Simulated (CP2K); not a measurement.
# How the settings of CP2K move a run on AlInSb₂

Simulated with CP2K 2026.2. This is a test of settings. The cell was built from a prototype and was relaxed with r2SCAN in plane waves (unnamed code). It may be hypothetical. All runs are without spin polarisation.

Space group P-4m2 (No. 115), tetragonal; a = 4.498 Å, c = 6.359 Å in the conventional setting, 32.16 Å³ an atom. Around Al lie 4 Sb at 2.69 Å; around Sb lie 2 Al at 2.69 Å and 2 In at 2.82 Å; around In lie 4 Sb at 2.82 Å.

The base run uses PBE in the SZV-MOLOPT-SR basis.

```
&GLOBAL
 PROJECT run
 RUN_TYPE ENERGY_FORCE
 PRINT_LEVEL LOW
&END GLOBAL
&FORCE_EVAL
 METHOD QS
 STRESS_TENSOR ANALYTICAL
 &DFT
  BASIS_SET_FILE_NAME BASIS_MOLOPT
  POTENTIAL_FILE_NAME GTH_POTENTIALS
  &QS
   EXTRAPOLATION USE_GUESS
  &END QS
  &MGRID
   CUTOFF 350
   REL_CUTOFF 50
  &END MGRID
  &XC
   &XC_FUNCTIONAL PBE
   &END XC_FUNCTIONAL
  &END XC
  &KPOINTS
   SCHEME MONKHORST-PACK 5 5 3
   SYMMETRY F
   FULL_GRID F
  &END KPOINTS
  &SCF
   ADDED_MOS 10
   EPS_SCF 1e-6
   MAX_SCF 80
   &DIAGONALIZATION
   &END DIAGONALIZATION
   &MIXING
    METHOD BROYDEN_MIXING
    ALPHA 0.3
   &END MIXING
   &SMEAR
    METHOD FERMI_DIRAC
    ELECTRONIC_TEMPERATURE [K] 232
   &END SMEAR
   &PRINT
    &ITERATION_INFO
    &END ITERATION_INFO
   &END PRINT
  &END SCF
  &PRINT
   &BAND_STRUCTURE
    FILE_NAME bands.bs
    ADDED_MOS 6
    &KPOINT_SET
     UNITS B_VECTOR
     SPECIAL_POINT 0.00000000 0.00000000 0.00000000
     NPOINTS 0
    &END KPOINT_SET
    &KPOINT_SET
     UNITS B_VECTOR
     SPECIAL_POINT 0.00000000 0.50000000 0.00000000
     NPOINTS 0
    &END KPOINT_SET
    &KPOINT_SET
     UNITS B_VECTOR
     SPECIAL_POINT 0.50000000 0.50000000 0.00000000
     NPOINTS 0
    &END KPOINT_SET
    &KPOINT_SET
     UNITS B_VECTOR
     SPECIAL_POINT 0.00000000 0.00000000 0.50000000
     NPOINTS 0
    &END KPOINT_SET
    &KPOINT_SET
     UNITS B_VECTOR
     SPECIAL_POINT 0.00000000 0.50000000 0.50000000
     NPOINTS 0
    &END KPOINT_SET
    &KPOINT_SET
     UNITS B_VECTOR
     SPECIAL_POINT 0.50000000 0.50000000 0.50000000
     NPOINTS 0
    &END KPOINT_SET
   &END BAND_STRUCTURE
  &END PRINT
 &END DFT
 &SUBSYS
  &CELL
   A 4.49789140 0.00000000 0.00000000
   B 0.00000000 4.49789140 0.00000000
   C 0.00000000 -0.00000000 6.35852086
  &END CELL
  &COORD
   SCALED
   Al 0.00000000 0.00000000 0.00000000
   Sb 0.00000000 0.50000000 0.23302920
   In 0.50000000 0.50000000 0.50000000
   Sb 0.50000000 0.00000000 0.76697080
  &END COORD
  &KIND Al
   BASIS_SET SZV-MOLOPT-SR-GTH
   POTENTIAL GTH-PBE
  &END KIND
  &KIND Sb
   BASIS_SET SZV-MOLOPT-SR-GTH
   POTENTIAL GTH-PBE
  &END KIND
  &KIND In
   BASIS_SET SZV-MOLOPT-SR-GTH
   POTENTIAL GTH-PBE
  &END KIND
 &END SUBSYS
 &PRINT
  &STRESS_TENSOR
  &END STRESS_TENSOR
  &FORCES
  &END FORCES
 &END PRINT
&END FORCE_EVAL
```

Command: `cp2k.psmp -i run.inp`. It took 3.2 s on 2 threads of Arm Neoverse V2 (shared host), peak memory 0.26 GiB.

It converged with a gap of 0.68 eV and a pressure of 2.32 GPa (positive in compression). Pressures on CP2K's grid carry noise of some tenths of a GPa.

Each further run moved one setting: CUTOFF (density grid cutoff in Ry); XC_FUNCTIONAL (functional, with the PBE potentials kept); ALPHA (mixing weight); ELECTRONIC_TEMPERATURE (smearing temperature in K). Changes are from the base run, which isn't itself converged in every setting; energies of another Hamiltonian, functional, basis or charge aren't compared, and those at a high electronic temperature are mostly its entropy term. CP2K's gap is over the listed points.

```csv
setting,how it ended,gap change (eV),energy change (meV/atom),pressure change (GPa),time (s)
CUTOFF = 280,converged,0.00,-0.2,0.01,3.1
XC_FUNCTIONAL = BP,converged,-0.03,–,0.41,3
CUTOFF = 200,converged,0.00,1.4,-0.01,2.8
XC_FUNCTIONAL = OLYP,converged,0.03,–,0.59,3
ALPHA = 0.6,converged,0.00,0.0,0.00,2.6
ELECTRONIC_TEMPERATURE = 20000 (poor on purpose),converged,0.09,-1415.0,11.57,3.2
```

CUTOFF = 280 changes nothing that matters here. 

Spin-orbit coupling is left out, which matters wherever the heavy atoms make up the band edges.
